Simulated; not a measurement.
# Two self-consistent states of KVF3, perovskite type

An SCF can end in more than one state. Here KVF3, perovskite type, a structure type of another compound, with these elements put in, is run from each state found earlier: which lies lowest, and what else changes?

Computed, not measured: unnamed code, DFT, r2SCAN, plane waves, PAW.

### Step 1. Geometry

Symmetry: Pm-3m, No. 221, cubic system. The conventional cell has a = 4.224 Å, b = 4.224 Å, c = 4.224 Å, α = 90.00°, β = 90.00°, γ = 90.00°. V (site symmetry m-3m) has 6 F at 2.11 Å as nearest neighbours. Around F (site symmetry 4/mmm) lie 2 V at 2.11 Å and 4 K at 2.99 Å. Around K (site symmetry m-3m) lie 12 F at 2.99 Å.

Coordinates:

```xyz
10
Lattice="4.2243 0.0000 0.0000 0.0000 4.2243 0.0000 0.0000 0.0000 8.4487" Properties=species:S:1:pos:R:3 pbc="T T T"
V     0.0000    0.0000    0.0000
V     0.0000    0.0000    4.2243
F     2.1122    0.0000    0.0000
F     2.1122    0.0000    4.2243
F     0.0000    2.1122    0.0000
F     0.0000    2.1122    4.2243
F     0.0000    0.0000    2.1122
F     0.0000    0.0000    6.3365
K     2.1122    2.1122    2.1122
K     2.1122    2.1122    6.3365
```

The states: A, V1 up, V2 down (collinear spin); B, V1 up, V2 up (collinear spin). Each run reads its own saved solution as saved_state.

### Step 2. Run from state A

input.yaml

```yaml
crystal:
  lattice:
    - [4.22433667, 0.0, 0.0]
    - [0.0, 4.22433667, 0.0]
    - [0.0, 0.0, 8.44867335]
  atoms:
    - { symbol: V, position: [0.0, 0.0, 0.0], spin: 3.0 }
    - { symbol: V, position: [0.0, 0.0, 0.5], spin: -3.0 }
    - { symbol: F, position: [0.5, 0.0, 0.0] }
    - { symbol: F, position: [0.5, 0.0, 0.5] }
    - { symbol: F, position: [0.0, 0.5, 0.0] }
    - { symbol: F, position: [0.0, 0.5, 0.5] }
    - { symbol: F, position: [0.0, 0.0, 0.25] }
    - { symbol: F, position: [0.0, 0.0, 0.75] }
    - { symbol: K, position: [0.5, 0.5, 0.25] }
    - { symbol: K, position: [0.5, 0.5, 0.75] }
kpoints:
  mp_grid: { grid: [4, 4, 2], shift: [0.0, 0.0, 0.5] }
  band_path:
    path:
      - [0.0, 0.0, 0.0]
      - [0.0, 0.5, 0.0]
      - [0.5, 0.5, 0.0]
      - [0.0, 0.0, 0.0]
      - [0.5, 0.5, 1.0]
      - [0.0, 0.5, 0.0]
    npoints: 10
magnetization:
  spin_polarized: true
scf:
  occupations: { method: gaussian, width: 0.0469 }
  lower_state_search: "off"
  max_iter: 200
hamiltonian:
  pseudopotentials: { kind: paw }
  xc: r2scan
basis:
  ecutwfc: 500
  fft_grid_basis: typed
output:
  forces: true
  stress: true
  eigenvalues: true
  bader: true
  populations: true
  elf: true
  write_potential: true
  volumetric_format: npy
  dos:
    e_range: [-12, 8]
    de: 0.05
    projected: { site_lists: { F: [F], K: [K], V: [V] } }
checkpoint:
  read: saved_state
```

### Step 4. Run from state B

Edit input.yaml of step 2 so:

```diff
@@ -7,3 +7,3 @@
     - { symbol: V, position: [0.0, 0.0, 0.0], spin: 3.0 }
-    - { symbol: V, position: [0.0, 0.0, 0.5], spin: -3.0 }
+    - { symbol: V, position: [0.0, 0.0, 0.5], spin: 3.0 }
     - { symbol: F, position: [0.5, 0.0, 0.0] }
@@ -18,11 +18,2 @@
   mp_grid: { grid: [4, 4, 2], shift: [0.0, 0.0, 0.5] }
-  band_path:
-    path:
-      - [0.0, 0.0, 0.0]
-      - [0.0, 0.5, 0.0]
-      - [0.5, 0.5, 0.0]
-      - [0.0, 0.0, 0.0]
-      - [0.5, 0.5, 1.0]
-      - [0.0, 0.5, 0.0]
-    npoints: 10
 magnetization:
```

(Steps that only read results are left out.)

Before running it: what results should come out? Wanted: for each run, free energy; largest site moment; size of the net moment; gap; pressure; largest force.

The runs gave:

```tsv
state	free energy (meV/atom)	largest site moment (μB)	size of the net moment (μB/cell)	gap (eV)	pressure (GPa)	largest force (eV/Å)	SCF cycles
A	0.0	2.30	0.00	1.82	-4.8	0.00	9
B	2.3	2.30	6.00	1.84	-4.7	0.00	9
```

What this shows: State A lies lowest, 2.3 meV per atom under state B. Gaps that take in a band path and gaps read on the mesh alone aren't sampled alike. Every run converged, so convergence alone does not show that a state is the lowest.

The gaps are Kohn-Sham values of a semilocal functional, not quasiparticle or optical gaps. Such gaps usually fall short of the measured ones.

Time and hardware: of two timed runs behind this (inputs of 10 atoms), the shorter took 47 s of wall time and the longer 68 s, on 2 threads (processor not recorded). The program was a development build.
